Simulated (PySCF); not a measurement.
# SeCl: the SCF solver's settings, part 2 of 4

PySCF 2.14.0; each run moves one setting of the base script, with the edits that it forces. Earlier steps stand in the parts before.

### 4 DIIS space 2

Variant 2 changes DIIS space: default → 2.

input.py

```python
from pyscf import gto, scf, mcscf, mrpt

mol = gto.M(
    atom='Se 0 0 0; Cl 0 0 2.085',
    basis='sbkjc',
    ecp={'Se': 'sbkjc', 'Cl': 'sbkjc'},
    charge=0,
    spin=1,
    verbose=4,
)
mf = scf.ROHF(mol)
mf.diis_space = 2
mf.kernel()
mc = mcscf.CASSCF(mf, 8, 7)
mc.kernel()
mc.analyze()
mrpt.NEVPT(mc).kernel()
mf.dip_moment()
print('orbital energies (hartree):', mf.mo_energy[..., max(0, mol.nelec[1]-3):mol.nelec[0]+3].round(4))
```

The run is started by

```sh
$ OMP_NUM_THREADS=1 python input.py
```

Standard output:

```text
PySCF version 2.14.0

[INPUT] verbose = 4
[INPUT] num. atoms = 2
[INPUT] num. electrons = 13
[INPUT] charge = 0
[INPUT] spin (= nelec alpha-beta = 2S) = 1
[INPUT] symmetry False subgroup None
[INPUT] Mole.unit = angstrom
[INPUT] Symbol           X                Y                Z      unit          X                Y                Z       unit  Magmom
[INPUT]  1 Se     0.000000000000   0.000000000000   0.000000000000 AA    0.000000000000   0.000000000000   0.000000000000 Bohr   0.0
[INPUT]  2 Cl     0.000000000000   0.000000000000   2.085000000000 AA    0.000000000000   0.000000000000   3.940078969718 Bohr   0.0

nuclear repulsion = 10.6596848242878
number of shells = 8
number of NR pGTOs = 36
number of NR cGTOs = 16
basis = sbkjc
ecp = {'Se': 'sbkjc', 'Cl': 'sbkjc'}

******** <class 'pyscf.scf.rohf.ROHF'> ********
method = ROHF
initial guess = minao
damping factor = 0
level_shift factor = 0
DIIS = <class 'pyscf.scf.diis.CDIIS'>
diis_start_cycle = 1
diis_space = 2
diis_damp = 0
SCF conv_tol = 1e-09
SCF conv_tol_grad = None
SCF max_cycles = 50
direct_scf = True
direct_scf_tol = 1e-13
num. doubly occ = 6  num. singly occ = 1
Set gradient conv threshold to 3.16228e-05
init E= -22.8144019577276
  HOMO = -0.115036669373803  LUMO = 0.096249473208558  gap/eV = 5.74939
cycle= 1 E= -23.7095453240576  delta_E= -0.895  |g|= 0.308  |ddm|= 2.15
  HOMO = -0.245972355649459  LUMO = 0.0150151498587394  gap/eV = 7.10183
cycle= 2 E= -23.7625892532154  delta_E= -0.053  |g|= 0.173  |ddm|= 0.561
  HOMO = -0.243537052201736  LUMO = 0.0370955998765461  gap/eV = 7.63640
cycle= 3 E= -23.7748505921608  delta_E= -0.0123  |g|= 0.0272  |ddm|= 0.176
  HOMO = -0.225004272396963  LUMO = 0.0478702163289746  gap/eV = 7.42529
cycle= 4 E= -23.7764659253475  delta_E= -0.00162  |g|= 0.0169  |ddm|= 0.0714
  HOMO = -0.23114484713791  LUMO = 0.0470602978929195  gap/eV = 7.57035
cycle= 5 E= -23.7767571389612  delta_E= -0.000291  |g|= 0.00655  |ddm|= 0.0404
  HOMO = -0.228031034204932  LUMO = 0.0477575652508782  gap/eV = 7.50459
cycle= 6 E= -23.7767814168615  delta_E= -2.43e-05  |g|= 0.00266  |ddm|= 0.00967
  HOMO = -0.228316098724288  LUMO = 0.0478682310845284  gap/eV = 7.51536
cycle= 7 E= -23.7767883612332  delta_E= -6.94e-06  |g|= 0.00105  |ddm|= 0.00399
  HOMO = -0.228252833397595  LUMO = 0.0479392657491804  gap/eV = 7.51557
cycle= 8 E= -23.7767900072046  delta_E= -1.65e-06  |g|= 0.000335  |ddm|= 0.00256
  HOMO = -0.228318370602793  LUMO = 0.0479552005646739  gap/eV = 7.51779
cycle= 9 E= -23.7767901181261  delta_E= -1.11e-07  |g|= 0.000108  |ddm|= 0.000931
  HOMO = -0.228287681935386  LUMO = 0.0479511129911938  gap/eV = 7.51684
cycle= 10 E= -23.7767901235945  delta_E= -5.47e-09  |g|= 2.65e-05  |ddm|= 0.000187
  HOMO = -0.228292932109112  LUMO = 0.0479509249236096  gap/eV = 7.51698
cycle= 11 E= -23.7767901241611  delta_E= -5.67e-10  |g|= 7.18e-06  |ddm|= 4.28e-05
  HOMO = -0.228292571178511  LUMO = 0.047950763559149  gap/eV = 7.51696
Extra cycle  E= -23.7767901242042  delta_E= -4.31e-11  |g|= 2.85e-06  |ddm|= 1.23e-05
converged SCF energy = -23.7767901242042

******** <class 'pyscf.mcscf.mc1step.CASSCF'> ********
CAS (4e+3e, 8o), ncore = 3, nvir = 5
max_cycle_macro = 50
max_cycle_micro = 4
conv_tol = 1e-07
conv_tol_grad = None
orbital rotation max_stepsize = 0.02
orbital rotation threshold for CI restart = 0.01
augmented hessian ah_max_cycle = 30
augmented hessian ah_conv_tol = 1e-12
augmented hessian ah_linear dependence = 1e-14
augmented hessian ah_level shift = 1e-08
augmented hessian ah_start_tol = 2.5
augmented hessian ah_start_cycle = 3
augmented hessian ah_grad_trust_region = 3
kf_trust_region = 3
kf_interval = 4
ci_response_space = 4
ci_grad_trust_region = 3
with_dep4 0
natorb = False
canonicalization = True
sorting_mo_energy = False
ao2mo_level = 2
internal_rotation = False
******** <class 'pyscf.fci.direct_spin1.FCISolver'> ********
max. cycles = 50
conv_tol = 1e-08
davidson only = False
linear dependence = 1e-12
level shift = 0.001
max iter space = 12
nroots = 1
pspace_size = 400
spin = None
CASCI E = -23.7826628790689  S^2 = 0.7500000
Set conv_tol_grad to 0.000316228
macro iter   1 ( 21 JK    4 micro), CASSCF E = -23.7828952896216  dE = -2.32410553e-04  S^2 = 0.7500000
               |grad[o]|=0.00391  |grad[c]|=0.00172  |ddm|=0.00203  |maxRot[o]|=0.235
macro iter   2 ( 21 JK    4 micro), CASSCF E = -23.7835295389865  dE = -6.34249365e-04  S^2 = 0.7500000
               |grad[o]|=0.00239  |grad[c]|=0.0235  |ddm|=0.0172  |maxRot[o]|=0.118
macro iter   3 ( 21 JK    4 micro), CASSCF E = -23.7859203902448  dE = -2.39085126e-03  S^2 = 0.7500000
               |grad[o]|=0.00423  |grad[c]|=0.0394  |ddm|=0.0298  |maxRot[o]|=0.188
macro iter   4 ( 21 JK    4 micro), CASSCF E = -23.7921391414084  dE = -6.21875116e-03  S^2 = 0.7500000
               |grad[o]|=0.00783  |grad[c]|=0.0374  |ddm|=0.0273  |maxRot[o]|=0.312
macro iter   5 ( 21 JK    4 micro), CASSCF E = -23.7966720052156  dE = -4.53286381e-03  S^2 = 0.7500000
               |grad[o]|=0.0109  |grad[c]|=0.0467  |ddm|=0.0121  |maxRot[o]|=0.202
macro iter   6 ( 21 JK    4 micro), CASSCF E = -23.8008660247358  dE = -4.19401952e-03  S^2 = 0.7500000
               |grad[o]|=0.0108  |grad[c]|=0.0439  |ddm|=0.0333  |maxRot[o]|=0.198
macro iter   7 ( 21 JK    4 micro), CASSCF E = -23.8055586954171  dE = -4.69267068e-03  S^2 = 0.7500000
               |grad[o]|=0.0101  |grad[c]|=0.0227  |ddm|=0.023  |maxRot[o]|=0.221
macro iter   8 ( 21 JK    4 micro), CASSCF E = -23.8078581615494  dE = -2.29946613e-03  S^2 = 0.7500000
               |grad[o]|=0.00874  |grad[c]|=0.0129  |ddm|=0.0145  |maxRot[o]|=0.172
macro iter   9 ( 21 JK    4 micro), CASSCF E = -23.8093043409677  dE = -1.44617942e-03  S^2 = 0.7500000
               |grad[o]|=0.00668  |grad[c]|=0.00779  |ddm|=0.00749  |maxRot[o]|=0.129
macro iter  10 ( 21 JK    4 micro), CASSCF E = -23.8103454555475  dE = -1.04111458e-03  S^2 = 0.7500000
               |grad[o]|=0.00535  |grad[c]|=0.00677  |ddm|=0.00378  |maxRot[o]|=0.163
macro iter  11 ( 21 JK    4 micro), CASSCF E = -23.8110130152328  dE = -6.67559685e-04  S^2 = 0.7500000
               |grad[o]|=0.00451  |grad[c]|=0.00565  |ddm|=0.00211  |maxRot[o]|=0.0918
macro iter  12 ( 21 JK    4 micro), CASSCF E = -23.8115315959711  dE = -5.18580738e-04  S^2 = 0.7500000
               |grad[o]|=0.00384  |grad[c]|=0.00603  |ddm|=0.00138  |maxRot[o]|=0.117
macro iter  13 ( 21 JK    4 micro), CASSCF E = -23.8123749421157  dE = -8.43346145e-04  S^2 = 0.7500000
               |grad[o]|=0.00325  |grad[c]|=0.00614  |ddm|=0.00117  |maxRot[o]|=0.192
macro iter  14 ( 21 JK    4 micro), CASSCF E = -23.8138334661622  dE = -1.45852405e-03  S^2 = 0.7500000
               |grad[o]|=0.00329  |grad[c]|=0.00832  |ddm|=0.00427  |maxRot[o]|=0.237
macro iter  15 ( 21 JK    4 micro), CASSCF E = -23.8153715793950  dE = -1.53811323e-03  S^2 = 0.7500000
               |grad[o]|=0.00424  |grad[c]|=0.0125  |ddm|=0.00214  |maxRot[o]|=0.295
macro iter  16 ( 21 JK    4 micro), CASSCF E = -23.8175101502229  dE = -2.13857083e-03  S^2 = 0.7500000
               |grad[o]|=0.00589  |grad[c]|=0.0106  |ddm|=0.0025  |maxRot[o]|=0.296
macro iter  17 ( 21 JK    4 micro), CASSCF E = -23.8186608496501  dE = -1.15069943e-03  S^2 = 0.7500000
               |grad[o]|=0.00609  |grad[c]|=0.0124  |ddm|=0.00612  |maxRot[o]|=0.204
macro iter  18 ( 21 JK    4 micro), CASSCF E = -23.8193679344500  dE = -7.07084800e-04  S^2 = 0.7500000
               |grad[o]|=0.00455  |grad[c]|=0.0105  |ddm|=0.00355  |maxRot[o]|=0.154
macro iter  19 ( 21 JK    4 micro), CASSCF E = -23.8197074928855  dE = -3.39558436e-04  S^2 = 0.7500000
               |grad[o]|=0.00407  |grad[c]|=0.0115  |ddm|=0.00323  |maxRot[o]|=0.0917
macro iter  20 ( 20 JK    4 micro), CASSCF E = -23.8196939900870  dE =  1.35027985e-05  S^2 = 0.7500000
               |grad[o]|=0.00326  |grad[c]|=0.0088  |ddm|=0.00219  |maxRot[o]|=0.0288
macro iter  21 ( 20 JK    4 micro), CASSCF E = -23.8200202252388  dE = -3.26235152e-04  S^2 = 0.7500000
               |grad[o]|=0.00392  |grad[c]|=0.00379  |ddm|=0.00247  |maxRot[o]|=0.0497
macro iter  22 ( 18 JK    4 micro), CASSCF E = -23.8202401788593  dE = -2.19953620e-04  S^2 = 0.7500000
               |grad[o]|=0.00232  |grad[c]|=0.00347  |ddm|=0.00113  |maxRot[o]|=0.0929
macro iter  23 ( 17 JK    4 micro), CASSCF E = -23.8202650225473  dE = -2.48436881e-05  S^2 = 0.7500000
               |grad[o]|=0.00143  |grad[c]|=0.000427  |ddm|=0.00153  |maxRot[o]|=0.0169
macro iter  24 (  8 JK    2 micro), CASSCF E = -23.8202667252317  dE = -1.70268433e-06  S^2 = 0.7500000
               |grad[o]|=0.000179  |grad[c]|=0.000252  |ddm|=0.000287  |maxRot[o]|=0.0092
macro iter  25 (  4 JK    1 micro), CASSCF E = -23.8202667734249  dE = -4.81932254e-08  S^2 = 0.7500000
               |grad[o]|=3.49e-05  |grad[c]|=0.000126  |ddm|=3.75e-05  |maxRot[o]|=0.00123
1-step CASSCF converged in  25 macro (486 JK  95 micro) steps
CASSCF canonicalization
Density matrix diagonal elements [1.99058667 1.97807592 1.9505318  1.01273153 0.04046309 0.0086307
 0.0100878  0.00889249]
CASSCF energy = -23.8202667734249
CASCI E = -23.8202667734249  E(CI) = -11.2119711533828  S^2 = 0.7500000
Natural occ [1.99075422e+00 1.98242974e+00 1.95076378e+00 1.00854923e+00
 4.85853650e-02 8.69564212e-03 8.45918550e-03 1.76283039e-03]
Natural orbital (expansion on meta-Lowdin AOs) in CAS space
               #1        #2        #3        #4        #5
0 Se 4s         -0.00032   0.00000  -0.13837  -0.00000   0.12620
0 Se 5s          0.00000   0.00000  -0.06497  -0.00000   0.02199
0 Se 4px         0.00277   0.33158  -0.00000   0.92989  -0.00000
0 Se 4py        -0.11478   0.00800   0.00002   0.02243   0.00002
0 Se 4pz         0.00021  -0.00000   0.63273  -0.00000   0.74909
0 Se 5px         0.00034   0.07731  -0.00000   0.13947   0.00000
0 Se 5py        -0.01422   0.00186   0.00000   0.00336  -0.00001
0 Se 5pz         0.00006  -0.00000   0.01118  -0.00000   0.01593
1 Cl 3s          0.00117  -0.00000  -0.04131   0.00000  -0.16902
1 Cl 4s          0.00015  -0.00000  -0.06094   0.00000  -0.06530
1 Cl 3px        -0.02309   0.90544  -0.00000  -0.32656   0.00000
1 Cl 3py         0.95725   0.02184   0.00003  -0.00788  -0.00005
1 Cl 3pz         0.00019  -0.00000  -0.74545  -0.00000   0.62393
1 Cl 4px        -0.00637   0.25232  -0.00000  -0.09290  -0.00000
1 Cl 4py         0.26404   0.00609   0.00000  -0.00224   0.00008
1 Cl 4pz         0.00009  -0.00000  -0.12262  -0.00000   0.00902
               #6        #7        #8
0 Se 4s          0.00003   0.00000   0.02380
0 Se 5s         -0.00033  -0.00000  -0.25430
0 Se 4px        -0.00010  -0.02138   0.00000
0 Se 4py         0.00432  -0.00052  -0.00001
0 Se 4pz        -0.00002  -0.00000  -0.08052
0 Se 5px         0.00146   0.14482  -0.00000
0 Se 5py        -0.06071   0.00349   0.00009
0 Se 5pz        -0.00033  -0.00000   0.10693
1 Cl 3s          0.00012   0.00000   0.07818
1 Cl 4s         -0.00050  -0.00000  -0.17661
1 Cl 3px        -0.00639  -0.26968   0.00001
1 Cl 3py         0.26498  -0.00650  -0.00023
1 Cl 3pz         0.00017   0.00000   0.11423
1 Cl 4px         0.02320   0.95145  -0.00002
1 Cl 4py        -0.96203   0.02295   0.00087
1 Cl 4pz        -0.00079  -0.00000  -0.93086
<mo_coeff-mcscf|mo_coeff-hf>  1      1        0.98281578
<mo_coeff-mcscf|mo_coeff-hf>  2      2        0.99781848
<mo_coeff-mcscf|mo_coeff-hf>  3      4        0.57428584
<mo_coeff-mcscf|mo_coeff-hf>  3      6        0.81863453
<mo_coeff-mcscf|mo_coeff-hf>  4      4        0.81848430
<mo_coeff-mcscf|mo_coeff-hf>  4      6       -0.57415986
<mo_coeff-mcscf|mo_coeff-hf>  5      5        0.99996874
<mo_coeff-mcscf|mo_coeff-hf>  6      3       -0.98252619
<mo_coeff-mcscf|mo_coeff-hf>  7      7        0.99995909
<mo_coeff-mcscf|mo_coeff-hf>  8      8        0.71202300
<mo_coeff-mcscf|mo_coeff-hf>  8      12      -0.65078914
<mo_coeff-mcscf|mo_coeff-hf>  9      13       0.97182635
<mo_coeff-mcscf|mo_coeff-hf>  10     8       -0.53870395
<mo_coeff-mcscf|mo_coeff-hf>  10     12      -0.73820165
<mo_coeff-mcscf|mo_coeff-hf>  11     14      -0.98786975
<mo_coeff-mcscf|mo_coeff-hf>  12     8        0.44939767
<mo_coeff-mcscf|mo_coeff-hf>  12     10       0.88153892
<mo_coeff-mcscf|mo_coeff-hf>  13     9       -0.97186569
<mo_coeff-mcscf|mo_coeff-hf>  14     11       0.98839648
<mo_coeff-mcscf|mo_coeff-hf>  15     15       0.99491326
<mo_coeff-mcscf|mo_coeff-hf>  16     16       0.99975599
** Largest CI components **
  [alpha occ-orbitals] [beta occ-orbitals]            CI coefficient
  [0 1 2 3]            [0 1 2]                         0.978023982494
  [0 1 3 4]            [0 1 4]                         0.104659961650
 ** Mulliken pop on meta-lowdin orthogonal AOs  **
 ** Mulliken pop  **
pop of  0 Se 4s           1.95594
pop of  0 Se 5s           0.01637
pop of  0 Se 4px          1.09118
pop of  0 Se 4py          1.92986
pop of  0 Se 4pz          0.86578
pop of  0 Se 5px          0.03168
pop of  0 Se 5py          0.06955
pop of  0 Se 5pz          0.00359
pop of  1 Cl 3s           1.90131
pop of  1 Cl 4s           0.03631
pop of  1 Cl 3px          1.73449
pop of  1 Cl 3py          1.85140
pop of  1 Cl 3pz          1.18494
pop of  1 Cl 4px          0.14266
pop of  1 Cl 4py          0.14806
pop of  1 Cl 4pz          0.03686
 ** Mulliken atomic charges  **
charge of    0Se =      0.03604
charge of    1Cl =     -0.03604
Mulliken spin population analysis on meta-Lowdin AOs:
 ** Mulliken pop on meta-lowdin orthogonal AOs  **
 ** Mulliken pop  **
pop of  0 Se 4s          -0.00103
pop of  0 Se 5s          -0.00025
pop of  0 Se 4px          0.85722
pop of  0 Se 4py          0.00050
pop of  0 Se 4pz          0.03137
pop of  0 Se 5px          0.01863
pop of  0 Se 5py          0.00001
pop of  0 Se 5pz         -0.00000
pop of  1 Cl 3s           0.00055
pop of  1 Cl 4s           0.00014
pop of  1 Cl 3px          0.11821
pop of  1 Cl 3py          0.00066
pop of  1 Cl 3pz         -0.02755
pop of  1 Cl 4px          0.00332
pop of  1 Cl 4py         -0.00056
pop of  1 Cl 4pz         -0.00122
 ** Mulliken atomic charges  **
charge of    0Se =      5.09355
charge of    1Cl =      6.90645
spop of 0 Se 4s        -0.00103
spop of 0 Se 5s        -0.00025
spop of 0 Se 4px        0.85722
spop of 0 Se 4py        0.00050
spop of 0 Se 4pz        0.03137
spop of 0 Se 5px        0.01863
spop of 0 Se 5py        0.00001
spop of 0 Se 5pz       -0.00000
spop of 1 Cl 3s         0.00055
spop of 1 Cl 4s         0.00014
spop of 1 Cl 3px        0.11821
spop of 1 Cl 3py        0.00066
spop of 1 Cl 3pz       -0.02755
spop of 1 Cl 4px        0.00332
spop of 1 Cl 4py       -0.00056
spop of 1 Cl 4pz       -0.00122
Mulliken atomic spins:
spin of  0Se =      0.90645
spin of  1Cl =      0.09355

******** <class 'pyscf.mrpt.nevpt2.NEVPT'> ********
NEVPT2 (4e+3e, 8o), ncore = 3, nvir = 5
root = 0
Natural occ [1.99075422e+00 1.98242974e+00 1.95076378e+00 1.00854923e+00
 4.85853650e-02 8.69564212e-03 8.45918550e-03 1.76283039e-03]
Natural orbital (expansion on meta-Lowdin AOs) in CAS space
               #1        #2        #3        #4        #5
0 Se 4s         -0.00032   0.00000  -0.13837  -0.00000   0.12620
0 Se 5s          0.00000   0.00000  -0.06497  -0.00000   0.02199
0 Se 4px         0.00277   0.33158  -0.00000   0.92989  -0.00000
0 Se 4py        -0.11478   0.00800   0.00002   0.02243   0.00002
0 Se 4pz         0.00021  -0.00000   0.63273  -0.00000   0.74909
0 Se 5px         0.00034   0.07731  -0.00000   0.13947   0.00000
0 Se 5py        -0.01422   0.00186   0.00000   0.00336  -0.00001
0 Se 5pz         0.00006  -0.00000   0.01118  -0.00000   0.01593
1 Cl 3s          0.00117  -0.00000  -0.04131   0.00000  -0.16902
1 Cl 4s          0.00015  -0.00000  -0.06094   0.00000  -0.06530
1 Cl 3px        -0.02309   0.90544  -0.00000  -0.32656   0.00000
1 Cl 3py         0.95725   0.02184   0.00003  -0.00788  -0.00005
1 Cl 3pz         0.00019  -0.00000  -0.74545  -0.00000   0.62393
1 Cl 4px        -0.00637   0.25232  -0.00000  -0.09290  -0.00000
1 Cl 4py         0.26404   0.00609   0.00000  -0.00224   0.00008
1 Cl 4pz         0.00009  -0.00000  -0.12262  -0.00000   0.00902
               #6        #7        #8
0 Se 4s          0.00003   0.00000   0.02380
0 Se 5s         -0.00033  -0.00000  -0.25430
0 Se 4px        -0.00010  -0.02138   0.00000
0 Se 4py         0.00432  -0.00052  -0.00001
0 Se 4pz        -0.00002  -0.00000  -0.08052
0 Se 5px         0.00146   0.14482  -0.00000
0 Se 5py        -0.06071   0.00349   0.00009
0 Se 5pz        -0.00033  -0.00000   0.10693
1 Cl 3s          0.00012   0.00000   0.07818
1 Cl 4s         -0.00050  -0.00000  -0.17661
1 Cl 3px        -0.00639  -0.26968   0.00001
1 Cl 3py         0.26498  -0.00650  -0.00023
1 Cl 3pz         0.00017   0.00000   0.11423
1 Cl 4px         0.02320   0.95145  -0.00002
1 Cl 4py        -0.96203   0.02295   0.00087
1 Cl 4pz        -0.00079  -0.00000  -0.93086
<CAS-nat-orb|mo-hf>  4      4        0.81864278
<CAS-nat-orb|mo-hf>  4      6       -0.57429722
<CAS-nat-orb|mo-hf>  5      5        0.99784001
<CAS-nat-orb|mo-hf>  6      3       -0.98277413
<CAS-nat-orb|mo-hf>  7      7        0.99778679
<CAS-nat-orb|mo-hf>  8      8        0.87291959
<CAS-nat-orb|mo-hf>  9      14      -0.98840382
<CAS-nat-orb|mo-hf>  10     13       0.97183913
<CAS-nat-orb|mo-hf>  11     12      -0.94371776
Sr    (-1)',   E = -0.00112286258594
Si    (+1)',   E = -0.00298033116450
Sijrs (0)  ,   E = -0.00246347276943
Sijr  (+1) ,   E = -0.00127560951371
Srsi  (-1) ,   E = -0.00191873224005
Srs   (-2) ,   E = -0.00040142541246
Sij   (+2) ,   E = -0.00271769792841
Sir   (0)' ,   E = -0.00547769321658
Nevpt2 Energy = -0.018357824831081
Dipole moment(X, Y, Z, Debye): -0.00000,  0.00000, -1.72421
orbital energies (hartree): [-0.5224 -0.5097 -0.3686 -0.2283  0.048   0.3045  0.3095]
```

It took 5.9 s on 1 thread of Arm Neoverse V1, shared host.

This run: E(SCF) = -23.776790 Eh (no change), 11 cycles, E(CAS) − E(SCF) = -0.04348 Eh, NEVPT2 = -0.01836 Eh, μ = 1.72 D (of the SCF density).

Natural occupations of the active orbitals: 1.99, 1.98, 1.95, 1.01, 0.05, 0.01, 0.01, 0.00. All lie within 0.1 of a whole number.

[end of part 2 of 4]
